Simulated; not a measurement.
# Al2Ni3: from a guess to a relaxed structure, part 3 of 3

Where does this trial cell of Al2Ni3 go when cell and atoms are let free?

DFT PBE, scalar-relativistic, plane waves, PAW.

### Step 4. Final relaxation

The end of the coarse run is made exact in the group found at a tolerance of 0.06 Å and reduced to its primitive cell.

input.yaml reads:

```yaml
crystal:
  lattice:
    - [2.6626213145, 0.0, 0.0]
    - [-1.3313106572, 2.305897699, 0.0]
    - [0.0, 0.0, 20.4966330768]
  atoms:
    - { symbol: Al, position: [0.3333333333, 0.6666666667, 0.0] }
    - { symbol: Al, position: [0.6666666667, 0.3333333333, 0.8789763135] }
    - { symbol: Al, position: [0.6666666667, 0.3333333333, 0.1210236865] }
    - { symbol: Al, position: [0.6666666667, 0.3333333333, 0.5] }
    - { symbol: Ni, position: [0.3333333333, 0.6666666667, 0.5928320923] }
    - { symbol: Ni, position: [0.3333333333, 0.6666666667, 0.7861512534] }
    - { symbol: Ni, position: [0.3333333333, 0.6666666667, 0.2138487466] }
    - { symbol: Ni, position: [0.3333333333, 0.6666666667, 0.4071679077] }
    - { symbol: Ni, position: [0.6666666667, 0.3333333333, 0.6894427739], spin: 0.27 }
    - { symbol: Ni, position: [0.6666666667, 0.3333333333, 0.3105572261], spin: 0.27 }
basis:
  ecutwfc: 420
kpoints:
  mp_grid: { grid: [18, 18, 2] }
hamiltonian:
  xc: pbe
scf:
  occupations: { method: gaussian, width: 0.1 }
output:
  forces: true
  stress: true
  eigenvalues: true
  populations: true
magnetization:
  spin_polarized: true
relax:
  adjacent_minimum: "off"
  f_tol: 0.01
  max_steps: 80
  cell: { stress_tol: 0.05 }
```

On the command line:

```bash
$ dft run input.yaml --threads 4 --pin off --max-ram 8192MiB --backend cpu --events-out ev --progress --plain --runs-dir out
```

The program printed:

```text
Warning: RAYON_NUM_THREADS=4 ignored (pool sized by the plan → 4); use --threads N
[... 9 set-up lines as earlier in the session ...]
Crystal: 10 atoms, lattice volume = 125.844 Å³
Basis set: ecut = 420 eV, 2511 PW (Γ), exchange–correlation on 36×36×288 points (8 copies of the dense FFT grid, shifted against one another)
Bands: 73, of which v1, the nominal top of the filled ones, is band 60 counted from 1 (59 counted from 0)
[... 2 set-up lines as earlier in the session ...]
Magnetic group: BNS 187.209 (UNI 1439), of the structure as read, at distance tolerance 5.0e-5 Å
k-points: 74 of 648 (time reversal used)
[... 6 set-up lines as earlier in the session ...]
Starting moments: Σ|m| = 0.54 μB on 2 of 10 sites
[... 2 set-up lines as earlier in the session ...]
iter 1 solved again at ethr=2.90e-3 eV; its pass at ethr=3.10e-3 eV (dr2=3.48e0 eV) is discarded
SCF iter   1: F=—  HF=-37182.996546 eV  |F-HF|=—  |Δ(HF+E_count)|=         —  Δρ=2.69e-2 (↑2.01e-2 ↓2.69e-2)  dr2=3.52e0  dr2_m=4.00e-2  M=0.690 μB ∫|m|=0.738 μB  β_m=0.30  ethr=2.90e-3  ⟨swp⟩=1.5  Hψ=52161  notcnv=0
Mixer restart at iter 1: flushing history
preconditioner: auto → Kerker (q_TF=auto, 2.707 Å⁻¹)  [metal: Δε(μ)=0.004 eV  Ē_g=5.870 eV  σ=0.100 eV  W_gap=0.03  n_scr=16 (ndim 8)  ℏωp=28.1 eV  f_vac=0.000  D(μ)=16.65/eV (n_scr^D=246)]
spin=Collinear: Kerker preconditioning applied to the charge; magnetization (m = ρ↑ − ρ↓) channel mixes plain (no charge-response kernel on spin).
SCF iter   2: F=—  HF=-37183.219169 eV  |F-HF|=—  |Δ(HF+E_count)|=   2.23e-1  Δρ=2.14e-2 (↑2.14e-2 ↓1.69e-2)  dr2=3.61e0  dr2_m=2.38e-2  M=0.683 μB ∫|m|=0.744 μB  β_m=0.30  ethr=2.90e-3  ⟨swp⟩=2.8  Hψ=15981  notcnv=0
SCF iter   3: F=—  HF=-37185.099518 eV  |F-HF|=—  |Δ(HF+E_count)|=    1.88e0  Δρ=1.79e-2 (↑1.79e-2 ↓1.40e-2)  dr2=4.20e0  dr2_m=1.68e-2  M=0.688 μB ∫|m|=0.758 μB  β_m=0.37  ethr=2.90e-3  ⟨swp⟩=2.0  Hψ=13506  notcnv=0  defer=576
SCF iter   4: F=—  HF=-37186.876600 eV  |F-HF|=—  |Δ(HF+E_count)|=    1.78e0  Δρ=2.19e-2 (↑2.19e-2 ↓1.84e-2)  dr2=6.93e0  dr2_m=8.29e-3  M=0.688 μB ∫|m|=0.770 μB  β_m=0.27  ethr=2.90e-3  ⟨swp⟩=1.3  Hψ=10893  notcnv=0  defer=618
SCF iter   5: F=—  HF=-37188.005693 eV  |F-HF|=—  |Δ(HF+E_count)|=    1.13e0  Δρ=7.75e-3 (↑7.75e-3 ↓7.08e-3)  dr2=1.17e0  dr2_m=8.02e-3  M=0.704 μB ∫|m|=0.796 μB  β_m=0.60  ethr=2.90e-3  ⟨swp⟩=2.0  Hψ=12271  notcnv=0  defer=626
SCF iter   6: F=—  HF=-37189.215282 eV  |F-HF|=—  |Δ(HF+E_count)|=    1.21e0  Δρ=9.72e-3 (↑9.72e-3 ↓9.72e-3)  dr2=8.49e-1  dr2_m=1.99e-3  M=0.752 μB ∫|m|=0.889 μB  β_m=0.47  ethr=9.76e-4  ⟨swp⟩=3.4  Hψ=17608  notcnv=0  defer=632
SCF iter   7: F=—  HF=-37189.210784 eV  |F-HF|=—  |Δ(HF+E_count)|=         —  Δρ=5.18e-3 (↑5.18e-3 ↓3.28e-3)  dr2=4.59e-2  dr2_m=1.86e-2  M=0.904 μB ∫|m|=1.064 μB  β_m=0.47  ethr=7.08e-4  ⟨swp⟩=2.1  Hψ=13870  notcnv=0  defer=638
SCF iter   8: F=—  HF=-37189.199338 eV  |F-HF|=—  |Δ(HF+E_count)|=   1.14e-2  Δρ=3.86e-3 (↑2.38e-3 ↓3.86e-3)  dr2=6.80e-3  dr2_m=1.07e-2  M=0.952 μB ∫|m|=1.132 μB  β_m=0.73  ethr=3.83e-5  ⟨swp⟩=2.2  Hψ=17005  notcnv=0  defer=638
SCF iter   9: F=—  HF=-37189.206297 eV  |F-HF|=—  |Δ(HF+E_count)|=   6.96e-3  Δρ=5.20e-3 (↑1.84e-3 ↓5.20e-3)  dr2=5.76e-2  dr2_m=1.17e-2  M=1.126 μB ∫|m|=1.336 μB  β_m=0.44  ethr=5.67e-6  ⟨swp⟩=2.0  Hψ=16852  notcnv=0  defer=637  recentre
SCF iter  10: F=—  HF=-37189.199910 eV  |F-HF|=—  |Δ(HF+E_count)|=   6.39e-3  Δρ=2.30e-3 (↑2.06e-3 ↓2.30e-3)  dr2=1.25e-2  dr2_m=3.13e-3  M=1.044 μB ∫|m|=1.249 μB  β_m=0.16  ethr=5.67e-6  ⟨swp⟩=2.0  Hψ=18557  notcnv=0  defer=642
SCF iter  11: F=—  HF=-37189.204951 eV  |F-HF|=—  |Δ(HF+E_count)|=   5.04e-3  Δρ=1.04e-3 (↑1.04e-3 ↓7.50e-4)  dr2=2.55e-3  dr2_m=2.37e-4  M=1.104 μB ∫|m|=1.328 μB  β_m=0.46  ethr=5.67e-6  ⟨swp⟩=2.0  Hψ=15100  notcnv=0  defer=634
SCF iter  12: F=—  HF=-37189.208117 eV  |F-HF|=—  |Δ(HF+E_count)|=   3.17e-3  Δρ=1.47e-3 (↑7.91e-4 ↓1.47e-3)  dr2=1.76e-3  dr2_m=1.44e-3  M=1.187 μB ∫|m|=1.419 μB  β_m=0.42  ethr=2.12e-6  ⟨swp⟩=2.0  Hψ=15099  notcnv=0  defer=632
SCF iter  13: F=—  HF=-37189.207876 eV  |F-HF|=—  |Δ(HF+E_count)|=   2.41e-4  Δρ=6.97e-4 (↑3.54e-4 ↓6.97e-4)  dr2=6.23e-4  dr2_m=2.98e-4  M=1.264 μB ∫|m|=1.519 μB  β_m=0.52  ethr=1.47e-6  ⟨swp⟩=1.6  Hψ=13560  notcnv=0  defer=633
SCF iter  14: F=—  HF=-37189.208020 eV  |F-HF|=—  |Δ(HF+E_count)|=   1.44e-4  Δρ=1.43e-4 (↑1.43e-4 ↓9.56e-5)  dr2=1.10e-4  dr2_m=1.16e-5  M=1.239 μB ∫|m|=1.488 μB  β_m=0.69  ethr=5.19e-7  ⟨swp⟩=1.5  Hψ=13242  notcnv=0  defer=631
SCF iter  15: F=—  HF=-37189.208063 eV  |F-HF|=—  |Δ(HF+E_count)|=   4.29e-5  Δρ=1.29e-4 (↑6.74e-5 ↓1.29e-4)  dr2=7.32e-5  dr2_m=2.06e-6  M=1.241 μB ∫|m|=1.491 μB  β_m=0.55  ethr=9.15e-8  ⟨swp⟩=1.0  Hψ=10912  notcnv=0  defer=631
SCF iter  16: F=—  HF=-37189.208026 eV  |F-HF|=—  |Δ(HF+E_count)|=   3.63e-5  Δρ=3.66e-5 (↑3.66e-5 ↓2.06e-5)  dr2=2.49e-6  dr2_m=3.61e-7  M=1.249 μB ∫|m|=1.500 μB  β_m=0.52  ethr=6.10e-8  ⟨swp⟩=1.6  Hψ=12508  notcnv=0  defer=631
SCF iter  17: F=—  HF=-37189.208031 eV  |F-HF|=—  |Δ(HF+E_count)|=   4.71e-6  Δρ=2.29e-5 (↑1.55e-5 ↓2.29e-5)  dr2=1.79e-6  dr2_m=2.07e-7  M=1.245 μB ∫|m|=1.496 μB  β_m=0.76  ethr=2.08e-9  ⟨swp⟩=2.1  Hψ=15534  notcnv=0  defer=631
SCF iter  18: F=—  HF=-37189.208031 eV  |F-HF|=—  |Δ(HF+E_count)|=   4.28e-7  Δρ=5.54e-6 (↑4.06e-6 ↓5.54e-6)  dr2=6.39e-8  dr2_m=4.65e-9  M=1.244 μB ∫|m|=1.494 μB  β_m=0.86  ethr=1.49e-9  ⟨swp⟩=2.1  Hψ=14404  notcnv=0  defer=631
SCF iter  19: F=—  HF=-37189.208031 eV  |F-HF|=—  |Δ(HF+E_count)|=   1.77e-8  Δρ=5.68e-6 (↑3.56e-6 ↓5.68e-6)  dr2=1.28e-7  dr2_m=1.41e-8  M=1.244 μB ∫|m|=1.494 μB  β_m=0.86  ethr=5.32e-11  ⟨swp⟩=2.0  Hψ=16153  notcnv=0  defer=631
SCF iter  20: F=—  HF=-37189.208031 eV  |F-HF|=—  |Δ(HF+E_count)|=  2.91e-10  Δρ=3.45e-6 (↑2.43e-6 ↓3.45e-6)  dr2=2.58e-8  dr2_m=7.05e-9  M=1.244 μB ∫|m|=1.494 μB  β_m=0.85  ethr=5.32e-11  ⟨swp⟩=2.0  Hψ=13729  notcnv=0  defer=631
SCF iter  21: F=—  HF=-37189.208031 eV  |F-HF|=—  |Δ(HF+E_count)|=   6.43e-9  Δρ=6.11e-6 (↑4.41e-6 ↓6.11e-6)  dr2=2.30e-7  dr2_m=1.07e-9  M=1.244 μB ∫|m|=1.494 μB  β_m=0.62  ethr=2.15e-11  ⟨swp⟩=2.0  Hψ=15006  notcnv=0  defer=631
SCF iter  22: F=-37189.208031 eV  HF=-37189.208031 eV  |F-HF|=1.49e-8  |Δ(HF+E_count)|=   6.48e-9  Δρ=1.16e-6 (↑9.41e-7 ↓1.16e-6)  dr2=1.50e-8  dr2_m=4.59e-11  M=1.244 μB ∫|m|=1.494 μB  ethr=2.15e-11  ⟨swp⟩=9.5  Hψ=44925  notcnv=0
SCF 1 converged in 22 iterations: F = -37189.208031 eV  dr2 = 1.50e-8
relax step   1: F+E_penalty+E_count = -37189.20803140 eV  Δ(F+E_penalty+E_count) = +0.000e0 eV  max|allowed force component| = 4.047e-2 eV/Å  Δτ_max = 0.0000 Å  P = +0.333 GPa  Ω = 125.844 Å³  (22 SCF iters, dr2 threshold 1.00e-7 eV, accepted)
[... 22 lines left out ...]
relax step   2: F+E_penalty+E_count = -37189.20919198 eV  Δ(F+E_penalty+E_count) = -1.161e-3 eV  max|allowed force component| = 1.806e-2 eV/Å  Δτ_max = 0.0108 Å  P = +0.169 GPa  Ω = 125.915 Å³  energy of the carried Pulay correction = -2.573e-5 eV  (12 SCF iters, dr2 threshold 6.59e-7 eV, accepted)
[... 21 lines left out ...]
relax step   3: F+E_penalty+E_count = -37189.20949720 eV  Δ(F+E_penalty+E_count) = -3.052e-4 eV  max|allowed force component| = 7.139e-3 eV/Å  Δτ_max = 0.0024 Å  P = -0.059 GPa  Ω = 126.123 Å³  energy of the carried Pulay correction = -1.008e-4 eV  (13 SCF iters, dr2 threshold 1.95e-7 eV, accepted)
[... 18 lines left out ...]
relax step   4: F+E_penalty+E_count = -37189.20954566 eV  Δ(F+E_penalty+E_count) = -4.846e-5 eV  max|allowed force component| = 6.327e-3 eV/Å  Δτ_max = 0.0023 Å  P = +0.009 GPa  Ω = 126.044 Å³  energy of the carried Pulay correction = -7.220e-5 eV  (13 SCF iters, dr2 threshold 9.00e-9 eV, accepted)
[... 16 lines left out ...]
relax step   5: F+E_penalty+E_count = -37189.20962237 eV  Δ(F+E_penalty+E_count) = -7.671e-5 eV  max|allowed force component| = 6.351e-3 eV/Å  Δτ_max = 0.0000 Å  P = +0.010 GPa  Ω = 126.044 Å³  stress off target by 1.11e-2 GPa  SCF on the basis re-selected at this cell (its energy is not comparable with the rows above)  (11 SCF iters)
basis re-selected at this cell: Δ(F+E_penalty+E_count) = -7.671e-5 eV, ΔP = +0.001 GPa vs the last step (what re-selecting the basis moved, of the pressure what is left beyond the Pulay correction that the steps carried, after the strain that the cell walked since its last selection, with what the two solves' SCF thresholds leave and, on support functions, any second-order correction that the steps lacked; it is no measure of the basis error at this ecutwfc). This SCF's stress stands 1.11e-2 GPa from its target on what of the cell is left free (relax.cell.stress_tol is 5.00e-2 GPa) and its largest allowed force component is 6.35e-3 eV/Å (relax.f_tol is 1.00e-2 eV/Å): within both
an SCF from antiferromagnetic starting moments (0.00, 0.00, 0.00, 0.00, 0.00, 0.00, 0.00, 0.00, -0.49, 0.49 Bohr magnetons, atom by atom) was not made, so that it is not known whether that order lies lower: the deck asks for what bars it, or types moments that do (magnetization.spin_polarized, in the input reference, names some of the keys), or the run goes by scf.lower_state_search: light, the default, which as a rule tries one only behind a close that has lost an order of both signs, or on which an open d or half-filled 4f shell of a PAW file has lost a moment that was set nearer to Hund's than to what is left; or, under a Hubbard U, one that names an f shell that the input leaves bare beside given moments, or a larger moment for a shell of low spin that is given one. standard, with a start from the atoms, tries one behind each close (in a relaxation, ahead of its steps or at their end). To set out from that order, type those moments (crystal.atoms[].spin; where shells were raised to Hund's moment, beside crystal.symmetry.detect: false) under scf.lower_state_search: light. The bands of the close that named these starting moments, or of the one ahead of a search that led to it (under cold or Methfessel-Paxton smearing those of the Gaussian ahead of it) read a cost of -0.91 meV for the turn to them, carried on from a small turn (-0.91 by the pairs of d shells alone)
SCF converged after 11 iterations
Magnetization: 1.3113 μB (60.6557 up, 59.3443 down)
Absolute magnetization: 1.5664 μB (∫|ρ↑−ρ↓|, with the PAW one-centre terms)
Spin contamination: 0.0736 ħ² per cell (⟨S²⟩ above its minimum at these occupations)
Per-site moments (μB) at R_I (Å): [(-0.003383778265722066, 1.1011281229898076), (-0.0015264447460449063, 1.0094290183184504), (-0.0015264447460453779, 1.0094290183184504), (-0.003740001137332038, 1.0100216663909232), (0.11468330294998118, 1.0100216663909243), (0.09848601540669272, 1.0094290183184504), (0.09848601540669286, 1.0094290183184504), (0.11468330294998146, 1.0100216663909232), (0.49776280689315283, 1.0329707237412504), (0.4977628068931519, 1.0329707237412515)]
Free energy (F): -37189.209622 eV
Harris-Foulkes:  -37189.209622 eV  (|F-HF|=2.91e-11)
Internal energy: -37189.146849 eV  (E = F + TS)
E sigma→0 (E₀):  -37189.178236 eV
Entropy (-TS):   -0.062773 eV (-6.277 meV/atom)
Fermi energy:    13.432382 eV
--- Per-component energies (eV) ---
  E_band       = -2084.205263
  E_kinetic    = 1794.452918
  E_local      = -62819.820273  (includes V_loc(G=0)·N_el)
  E_nonlocal   = 3867.045794
  E_hartree    = 29518.400900
  E_xc         = -668.717169
  E_vxc        = -772.968029  (∫ρ·V_xc dr)
  E_paw        = -11660.751803  (= ΣΔE_a)
  E_vpaw       = -3189.720971  (= ΣTr[D̂ρ^β])
  E_aug_tail   = 0.003025  (compensation charges beyond the density's cutoff)
  E_ewald      = 2780.239759
  E_smearing   = -0.062773  (= −TS)
  E_closure    = 0.000000  (closes the sum)
  Σ components = -37189.209622   (vs F -37189.209622, Δ=0.00e0)
--- Forces (eV/Å), atoms counted from 1 ---
  atom   1  Al    -0.00000000     0.00000000     0.00000000
  atom   2  Al     0.00000000    -0.00000000    -0.00635071
  atom   3  Al     0.00000000    -0.00000000     0.00635071
  atom   4  Al     0.00000000    -0.00000000    -0.00000000
  atom   5  Ni    -0.00000000     0.00000000    -0.00045624
  atom   6  Ni    -0.00000000     0.00000000     0.00599424
  atom   7  Ni    -0.00000000     0.00000000    -0.00599424
  atom   8  Ni    -0.00000000     0.00000000     0.00045624
  atom   9  Ni    -0.00000000     0.00000000     0.00007279
  atom  10  Ni    -0.00000000     0.00000000    -0.00007279
  max |Σ_I F_I| component: 7.40e-17 eV/Å
--- Stress (GPa, compression-positive) ---
        0.011096       0.000000      -0.000000
        0.000000       0.011096      -0.000000
       -0.000000      -0.000000       0.006429
  P = ⅓ Tr σ = 0.0095 GPa (0.095 kbar)
--- Band table (eV; the first three rows and the last of 148) ---
  k-point 0 ↑: bands = ["-89.7320", "-89.7320", "-89.6401", "-89.6401", "-89.5897", "-89.5897", "-50.2188", "-50.2185", "-50.1513", "-50.1513", "-50.0827", "-50.0827", "-50.0827", "-50.0827", "-50.0623", "-50.0623", "-49.9209", "-49.9209", "-49.9209", "-49.9209", "-49.8815", "-49.8815", "-49.8815", "-49.8815", "2.0118", "2.8414", "2.9795", "4.6330", "5.6193", "6.6878", "6.8777", "8.5200", "8.7916", "9.4629", "10.1897", "11.1779", "11.4865", "11.4865", "11.4887", "11.4887", "11.5746", "11.5746", "11.5788", "11.5788", "11.6845", "11.6916", "11.8111", "11.8340", "11.8340", "11.8379", "11.8379", "12.1547", "12.1547", "12.1652", "12.1652", "12.5517", "12.5517", "12.5676", "12.5676", "12.6957", "12.9215", "12.9215", "12.9297", "12.9297", "13.2194", "17.0452", "18.5897", "21.4401", "22.9414", "25.8149", "26.6834", "26.6834", "27.0003"]
[... 3 lines left out ...]
--- Relaxed structure (4 steps of the walk, 4 accepted, 1 SCFs on fresh bases) ---
  F+E_penalty+E_count = -37189.20962237 eV   max|allowed force component| = 6.351e-3 eV/Å   (the final SCF, on the basis selected at the relaxed cell)
  cell:  # Å, volume = 126.0439 Å³
    - [2.669401510278321, -2.8941070702907663e-11, -4.65928733715356e-20]
    - [-1.3347007551140968, 2.311769520816044, 2.329643668532761e-20]
    - [-3.5866798793075574e-19, -2.4157144434098337e-32, 20.425056140421475]
  atoms:
    - { symbol: Al, position: [0.33333333333333326, 0.6666666666666665, 5.289659859853348e-22] }
    - { symbol: Al, position: [0.6666666666666666, 0.3333333333333332, 0.8797292376161776] }
    - { symbol: Al, position: [0.6666666666666666, 0.3333333333333332, 0.12027076238382259] }
    - { symbol: Al, position: [0.6666666666666666, 0.3333333333333332, 0.5] }
    - { symbol: Ni, position: [0.33333333333333326, 0.6666666666666665, 0.5931530442796845] }
    - { symbol: Ni, position: [0.33333333333333326, 0.6666666666666665, 0.7866667331850375] }
    - { symbol: Ni, position: [0.33333333333333326, 0.6666666666666665, 0.21333326681496262] }
    - { symbol: Ni, position: [0.33333333333333326, 0.6666666666666665, 0.4068469557203156] }
    - { symbol: Ni, position: [0.6666666666666666, 0.3333333333333332, 0.6897861952408895] }
    - { symbol: Ni, position: [0.6666666666666666, 0.3333333333333332, 0.31021380475911053] }
--- Löwdin populations: 10 sites ---
  site symbol       q [e]    m [muB]
     0     Al      2.9598    -0.0074
     1     Al      3.1230    -0.0040
     2     Al      3.1230    -0.0040
     3     Al      3.3089    -0.0087
     4     Ni     17.6623     0.1120
     5     Ni     17.6719     0.0970
     6     Ni     17.6719     0.0970
     7     Ni     17.6623     0.1120
     8     Ni     17.7789     0.4857
     9     Ni     17.7789     0.4857
  spilling = 0.010493 (of n_electrons = 120.000000)
```

Run time: 5.7 min. Hardware: 4 threads of Arm Neoverse V1, shared host; peak memory 1.2 GiB.

Step by step:

| step | E - E(step 1) (eV/cell) | largest force component (eV/Å) | pressure (GPa) | volume (Å³) |
| --- | --- | --- | --- | --- |
| 1 | 0.0000 | 0.0405 | 0.33 | 125.84 |
| 2 | -0.0012 | 0.0181 | 0.17 | 125.92 |
| 3 | -0.0015 | 0.0071 | -0.06 | 126.12 |
| 4 | -0.0015 | 0.0063 | 0.01 | 126.04 |
| 5 | -0.0016 | 0.0064 | 0.01 | 126.04 |

Step 1 is the start. Step 5 repeats the geometry before it on a plane-wave basis chosen anew for that cell, so its energy need not be comparable with the rows above.

|  | before | after | change |
| --- | --- | --- | --- |
| a (Å) | 2.663 | 2.669 | +0.3 % |
| b (Å) | 2.663 | 2.669 | +0.3 % |
| c (Å) | 20.497 | 20.425 | -0.3 % |
| volume (Å³/atom) | 12.58 | 12.60 | +0.2 % |
| shortest distance (Å) | 2.446 | 2.447 | 0.0 % |
| space group (0.01 Å) | P-6m2 | P-6m2 | same |

The run keeps the 12 symmetry operations of the start, so it could not have lowered the symmetry.

Per atom:

| atom | moment in the atom's sphere (μB) | Löwdin electrons |
| --- | --- | --- |
| Al1 | 0.00 | 2.96 |
| Al2 | 0.00 | 3.12 |
| Al3 | 0.00 | 3.12 |
| Al4 | 0.00 | 3.31 |
| Ni5 | 0.11 | 17.66 |
| Ni6 | 0.10 | 17.67 |
| Ni7 | 0.10 | 17.67 |
| Ni8 | 0.11 | 17.66 |
| Ni9 | 0.50 | 17.78 |
| Ni10 | 0.50 | 17.78 |

The Löwdin counts miss 1.26 of the 120 electrons, which the atomic orbitals do not span, so they are no charges.

### Step 5. The same system, input altered

input.yaml reads:

```yaml
crystal:
  lattice:
    - [2.6694015103, 0.0, 0.0]
    - [-1.3347007551, 2.3117695208, 0.0]
    - [0.0, 0.0, 20.4250561404]
  atoms:
    - { symbol: Al, position: [0.3333333333, 0.6666666667, 0.0] }
    - { symbol: Al, position: [0.6666666667, 0.3333333333, 0.8797292376] }
    - { symbol: Al, position: [0.6666666667, 0.3333333333, 0.1202707624] }
    - { symbol: Al, position: [0.6666666667, 0.3333333333, 0.5] }
    - { symbol: Ni, position: [0.3333333333, 0.6666666667, 0.5931530443] }
    - { symbol: Ni, position: [0.3333333333, 0.6666666667, 0.7866667332] }
    - { symbol: Ni, position: [0.3333333333, 0.6666666667, 0.2133332668] }
    - { symbol: Ni, position: [0.3333333333, 0.6666666667, 0.4068469557] }
    - { symbol: Ni, position: [0.6666666667, 0.3333333333, 0.6897861952], spin: 0.27 }
    - { symbol: Ni, position: [0.6666666667, 0.3333333333, 0.3102138048], spin: 0.27 }
basis:
  ecutwfc: 420
kpoints:
  mp_grid: { grid: [18, 18, 2] }
hamiltonian:
  xc: pbe
scf:
  occupations: { method: gaussian, width: 0.1 }
  max_iter: 80
output:
  forces: true
  eigenvalues: true
  stress: true
magnetization:
  spin_polarized: true
  initial_magnetization: 40
```

On the command line:

```bash
$ dft run input.yaml --threads 4 --pin off --max-ram 8192MiB --backend cpu --events-out ev --progress --plain --runs-dir out
```

The program printed (excerpt; [...] marks lines left out):

```text
Warning: where an SCF of this run starts from atoms to list the orders of its open shells, Al (sites 0, 1, 2, 3, from 0) starts with 1.00 μB on its 3p shell, in the place of the 4.93 μB that the deck gives it: its open shells can hold no more by Hund's first rule. To start from spheres of [...]
Warning: RAYON_NUM_THREADS=4 ignored (pool sized by the plan → 4); use --threads N
[...]
[... 3 set-up lines as earlier in the session ...]
[...]
  atom   2  Al     0.00000000     0.00000000    -0.00636946
  atom   3  Al     0.00000000     0.00000000     0.00636946
  atom   4  Al     0.00000000     0.00000000     0.00000000
  atom   5  Ni    -0.00000000    -0.00000000    -0.00044802
  atom   6  Ni    -0.00000000    -0.00000000     0.00598554
  atom   7  Ni    -0.00000000    -0.00000000    -0.00598554
  atom   8  Ni    -0.00000000    -0.00000000     0.00044802
[...]
--- Stress (GPa, compression-positive) ---
        0.011286       0.000000      -0.000000
        0.000000       0.011286       0.000000
       -0.000000       0.000000       0.006537
  P = ⅓ Tr σ = 0.0097 GPa (0.097 kbar)
--- Band table (eV; the first three rows and the last of 148) ---
[...]
```

Run time: 1.9 min. Hardware: 4 threads of Arm Neoverse V1, shared host; peak memory 1.5 GiB.

### Step 6. Checking the result

The run converged and reported no error, with warnings (given moment on shells, seeded moment not kept). Its log warns: «where an SCF of this run starts from atoms to list the orders of its open shells, Al (sites 0, 1, 2, 3, from 0) starts with 1.00 μB on its 3p shell ...»

The suspect setting: magnetization.initial_magnetization is 40. The risk: unrealistic starting moment. The run ends with a total moment of 1.31 μB. Here it did no harm, as the sound run's energy shows (within 1 meV an atom).

To undo it: delete magnetization.initial_magnetization (the default then holds).

| run | ending | energy change | pressure (GPa) | gap (eV) | abs. moment (μB) | force (eV/Å) | cycles | time |
| --- | --- | --- | --- | --- | --- | --- | --- | --- |
| step 4 | converged | 0 | 0.0 | 0.00 | 1.57 | 0.01 | - | 5.7 min |
| altered | converged | 0.0 meV/atom | 0.0 | 0.00 | 1.57 | 0.01 | 20 | 1.9 min |

The changed input (spin start) leaves the energy the same to the digits printed.

### Step 7. What came out

This closing draws on all 3 parts. Changes of volume or cell count from the first structure of part 1.

| quantity | value |
| --- | --- |
| symmetry at the end (tolerance 0.05 Å) | space group P-6m2 (No. 187) |
| conventional cell | a = 2.669 Å, b = 2.669 Å, c = 20.425 Å, α = 90.00°, β = 90.00°, γ = 120.00° |
| volume | 12.60 Å³/atom |
| energy over the elements | -0.08 eV/atom |
| gap on the mesh | none (metal) |
| total moment | 1.31 μB/cell |

What this shows: The space group P-6m2 (No. 187) is kept, and the volume per atom grows by 2.7 % from the first guess. A negative formation energy is needed for stability but isn't enough; other structures and compounds were not set against it here. No finished test with a distortion of lower symmetry is shown, so the end may be a saddle point. Other magnetic orders were not searched.
